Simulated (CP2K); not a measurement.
**AlBNH4F (SMILES [NH2][AlH][BH]F) at PM6**

What is the vertical ionisation energy of AlBNH4F at PM6? 

The results are computed with CP2K 2026.2.

3 further runs of the same task are left out: 3 set aside as unsound or not needed.

## (1) Starting point

AlBNH4F: 8 atoms, total charge 0, spin state singlet. As SMILES, `[NH2][AlH][BH]F`. The coordinates come from a PBE0-D4/def2-TZVP relaxation. This is one conformer, not always the lowest.

Bond lengths: N1–Al2 1.770 Å, Al2–B3 2.169 Å, B3–F4 1.330 Å, N1–H5 1.007 Å, N1–H6 1.008 Å, Al2–H7 1.590 Å, B3–H8 1.208 Å. Angles: N1–Al2–B3 116.8°, Al2–B3–F4 118.5°, N1–Al2–H7 116.9°, B3–Al2–H7 126.3°, Al2–N1–H5 125.6°, Al2–N1–H6 124.3°, Al2–B3–H8 127.3°, F4–B3–H8 114.2°, H5–N1–H6 110.1°.

## (2) Energy and gradient at PM6

molecule.pdb reads:

```
HETATM    1 N    MOL A   1      -1.035   1.238   0.178  1.00  0.00           N
HETATM    2 Al   MOL A   1       0.358   0.247   0.637  1.00  0.00          AL
HETATM    3 B    MOL A   1       0.824  -1.439  -0.646  1.00  0.00           B
HETATM    4 F    MOL A   1       0.022  -1.693  -1.676  1.00  0.00           F
HETATM    5 H    MOL A   1      -1.366   2.050   0.674  1.00  0.00           H
HETATM    6 H    MOL A   1      -1.614   1.064  -0.628  1.00  0.00           H
HETATM    7 H    MOL A   1       1.149   0.680   1.946  1.00  0.00           H
HETATM    8 H    MOL A   1       1.753  -2.204  -0.542  1.00  0.00           H
END
```

qs.inp reads:

```
&GLOBAL
 PROJECT_NAME qs
 RUN_TYPE ENERGY_FORCE
 PRINT_LEVEL MEDIUM
&END GLOBAL

&FORCE_EVAL
 METHOD Quickstep
 &DFT
  &QS
   METHOD PM6
   EPS_DEFAULT 1.0E-10
   &SE
    &COULOMB
     CUTOFF [angstrom] 50
     RC_RANGE [angstrom] 0
    &END COULOMB
    &EXCHANGE
     CUTOFF [angstrom] 50
     RC_RANGE [angstrom] 0
    &END EXCHANGE
   &END SE
  &END QS
  &POISSON
   PERIODIC NONE
   POISSON_SOLVER ANALYTIC
  &END POISSON
  &SCF
   SCF_GUESS ATOMIC
   EPS_SCF 1.0E-07
   MAX_SCF 150
   ADDED_MOS 4
   &DIAGONALIZATION
    ALGORITHM STANDARD
   &END DIAGONALIZATION
   &MIXING
    METHOD DIRECT_P_MIXING
    ALPHA 0.4
   &END MIXING
  &END SCF
  &PRINT
   &MOMENTS
    PERIODIC F
    REFERENCE COM
    MAX_MOMENT 1
   &END MOMENTS
   &MO ON
    ENERGIES T
    OCCUPATION_NUMBERS T
    NDIGITS 6
    &EACH
     QS_SCF 0
    &END EACH
    ADD_LAST NUMERIC
   &END MO
   &HIRSHFELD OFF
   &END HIRSHFELD
  &END PRINT
 &END DFT
 &SUBSYS
  &CELL
   ABC 19.4 20.3 19.6
   PERIODIC NONE
  &END CELL
  &TOPOLOGY
   COORD_FILE_NAME molecule.pdb
   COORD_FILE_FORMAT PDB
   CONN_FILE_FORMAT OFF
   &CENTER_COORDINATES
   &END CENTER_COORDINATES
  &END TOPOLOGY
 &END SUBSYS
 &PRINT
  &FORCES ON
  &END FORCES
 &END PRINT
&END FORCE_EVAL
```

On the command line:

```
$ OMP_NUM_THREADS=1 cp2k.psmp qs.inp > qs.out
```

What it wrote, cut to the lines that bear on the results:

```text
CP2K| version string:                                       CP2K version 2026.2
[...]
 GLOBAL| Method name                                                        CP2K
[...]
 GLOBAL| Run type                                                   ENERGY_FORCE
[...]
                             - Atoms:                                          8
[...]
                             - Spherical basis functions:                     25
[...]
 Number of electrons:                                                         22
[...]
     1 P_Mix/Diag. 0.40E+00    0.0     0.64608335       -24.8534413348 -2.49E+01
[...]
    18 DIIS/Diag.  0.44E-07    0.0     0.00000007       -29.8167187100 -1.39E-13
  *** SCF run converged in    18 steps ***
  Core-core repulsion energy [eV]:                            996.45366182620660
  Core Hamiltonian energy [eV]:                             -1339.64652109817416
  Two-electron integral energy [eV]:                         -936.32263777759863
  Electronic energy [eV]:                                   -1807.80783998697348
  Total energy [eV]:                                         -811.35417816076699
  Atomic reference energy [eV]:                               809.78380712722583
  Heat of formation [kcal/mol]:                               -36.21361920200350
[...]
 SE_DIPOLE| Moment [Debye]          0.12931179      -0.96047848      -0.78280292
 SE_DIPOLE| Derivative [a.u.]       0.00000000       0.00000000       0.00000000
 ENERGY| Total FORCE_EVAL ( QS ) energy [hartree]            -29.816718709999730
 FORCES| Atomic forces [hartree/bohr]
 FORCES|   Atom     x               y               z               |f|
 FORCES|      1  3.87147567E-03 -3.46059416E-03  3.87955535E-04   5.20716288E-03
 FORCES|      2  3.61489293E-03 -3.12938398E-02 -2.88876176E-02   4.27418567E-02
 FORCES|      3 -1.33337494E-03  2.87544414E-02  2.83031013E-02   4.03690641E-02
 FORCES|      4 -2.67030887E-04  8.02621297E-03  8.04998150E-03   1.13707345E-02
 FORCES|      5  3.14997932E-03  9.84184730E-04  4.44236065E-03   5.53403627E-03
 FORCES|      6  1.05993119E-03 -4.03961699E-03 -3.05053750E-03   5.17182159E-03
 FORCES|      7 -3.92168464E-03 -5.55369688E-03 -1.00480248E-02   1.21320222E-02
 FORCES|      8 -6.17418864E-03  6.58290870E-03  8.02780961E-04   9.06089121E-03
 FORCES| Sum    -1.11022302E-16 -1.11022302E-16  2.91433544E-16
 FORCES| Total atomic force                                       3.31036877E-16
[...]
```

Run time: 0.96 s. Hardware: 1 thread of Intel Xeon 6975P-C (Granite Rapids), shared host; peak memory 0.19 GiB.

## (3) The doublet cation at the same level

molecule.pdb is that of step 2.

gas.inp reads:

```
&GLOBAL
 PROJECT gas
 RUN_TYPE ENERGY_FORCE
 PRINT_LEVEL MEDIUM
&END GLOBAL

&FORCE_EVAL
 METHOD QS
 &DFT
  CHARGE 1
  MULTIPLICITY 2
  UKS T
  ! Quickstep
  &QS
   METHOD PM6
   EPS_DEFAULT 1.0E-10
   &SE
    &COULOMB
     CUTOFF [angstrom] 50
     RC_RANGE [angstrom] 0
    &END COULOMB
    &EXCHANGE
     CUTOFF [angstrom] 50
     RC_RANGE [angstrom] 0
    &END EXCHANGE
   &END SE
  &END QS
  &POISSON
   PERIODIC NONE
   POISSON_SOLVER ANALYTIC
  &END POISSON
  &SCF
   SCF_GUESS ATOMIC
   EPS_SCF 1.0E-07
   MAX_SCF 80
   ADDED_MOS 4
   &DIAGONALIZATION
    ALGORITHM STANDARD
   &END DIAGONALIZATION
   &MIXING
    METHOD DIRECT_P_MIXING
    ALPHA 0.4
   &END MIXING
  &END SCF
  &PRINT
   &MOMENTS
    PERIODIC F
    REFERENCE COM
    MAX_MOMENT 1
   &END MOMENTS
   &MO ON
    ENERGIES T
    OCCUPATION_NUMBERS T
    NDIGITS 6
    &EACH
     QS_SCF 0
    &END EACH
    ADD_LAST NUMERIC
   &END MO
   &HIRSHFELD OFF
   &END HIRSHFELD
  &END PRINT
 &END DFT
 &SUBSYS
  ! box in angstrom
  &CELL
   ABC [angstrom] 19.4 20.3 19.6
   PERIODIC NONE
  &END CELL
  &TOPOLOGY
   COORD_FILE_NAME molecule.pdb
   COORD_FILE_FORMAT PDB
   CONN_FILE_FORMAT OFF
   &CENTER_COORDINATES
   &END CENTER_COORDINATES
  &END TOPOLOGY
 &END SUBSYS
 &PRINT
  &FORCES ON
  &END FORCES
 &END PRINT
&END FORCE_EVAL
```

On the command line:

```
$ OMP_NUM_THREADS=1 cp2k.psmp gas.inp > gas.out
```

What it wrote, cut to the lines that bear on the results:

```text
CP2K| version string:                                       CP2K version 2026.2
[...]
 GLOBAL| Method name                                                        CP2K
[...]
 GLOBAL| Run type                                                   ENERGY_FORCE
[...]
                             - Atoms:                                          8
[...]
                             - Spherical basis functions:                     25
[...]
 Number of electrons:                                                         11
[...]
     1 P_Mix/Diag. 0.40E+00    0.0     0.42487075       -25.2914993793 -2.53E+01
[...]
    28 DIIS/Diag.  0.75E-07    0.0     0.00000009       -29.4725413609 -5.19E-13
  *** SCF run converged in    28 steps ***
  Core-core repulsion energy [eV]:                            996.45366182620660
  Core Hamiltonian energy [eV]:                             -1315.18171584796869
  Two-electron integral energy [eV]:                         -966.52116435513358
  Electronic energy [eV]:                                   -1798.44229802553559
  Total energy [eV]:                                         -801.98863619932888
  Atomic reference energy [eV]:                               809.78380712722583
  Heat of formation [kcal/mol]:                               179.76092628301987
[...]
 ENERGY| Total FORCE_EVAL ( QS ) energy [hartree]            -29.472541360887135
 FORCES| Atomic forces [hartree/bohr]
 FORCES|   Atom     x               y               z               |f|
 FORCES|      1  2.62728084E-02 -3.36765356E-02 -7.08888192E-03   4.32969024E-02
 FORCES|      2 -3.07653768E-02  4.41946195E-02  1.33024880E-02   5.54673687E-02
 FORCES|      3 -1.97392937E-02 -3.42023773E-02 -5.40607049E-02   6.69477568E-02
 FORCES|      4  1.49408779E-02  2.19468036E-02  3.69340581E-02   4.54864449E-02
 FORCES|      5  2.54762318E-03  5.94649860E-03  8.86677878E-03   1.09759280E-02
 FORCES|      6 -3.80745934E-03 -1.59551707E-03 -5.69846348E-03   7.03668299E-03
 FORCES|      7  5.23606526E-03 -1.35880115E-02 -8.57458449E-03   1.68989329E-02
 FORCES|      8  5.31475512E-03  1.09745198E-02  1.63193099E-02   2.03717103E-02
 FORCES| Sum    -1.11022302E-16 -7.63278329E-17  2.49800181E-16
 FORCES| Total atomic force                                       2.83816877E-16
[...]
```

It took 1 s on 1 thread of Intel Xeon 6975P-C (Granite Rapids), shared host; peak memory 0.19 GiB.

## (4) Results

At PM6:

| quantity | value |
| --- | --- |
| singlet AlBNH4F: total energy | -29.81672 Eh |
| singlet AlBNH4F: dipole moment | 1.25 D |
| singlet AlBNH4F: HOMO energy | -9.57 eV |
| singlet AlBNH4F: LUMO energy | -0.02 eV |
| singlet AlBNH4F: HOMO–LUMO gap | 9.55 eV |
| singlet AlBNH4F: heat of formation at this unrelaxed shape | -36.2 kcal/mol |
| singlet AlBNH4F: largest force on an atom | 2.198 eV/Å |
| doublet cation: total energy | -29.47254 Eh |
| doublet cation: HOMO energy (highest over α and β) | -14.45 eV |
| doublet cation: LUMO energy (lowest over α and β) | -9.15 eV |
| doublet cation: heat of formation at this unrelaxed shape | 179.8 kcal/mol |
| doublet cation: largest force on an atom | 3.443 eV/Å |
| vertical ionisation energy (to the doublet cation) | 9.366 eV |

In words: Removing an electron at fixed nuclei costs 9.37 eV (904 kJ/mol). The largest force (singlet AlBNH4F) is 2.20 eV/Å: the shape isn't a stationary point for this species at this level.
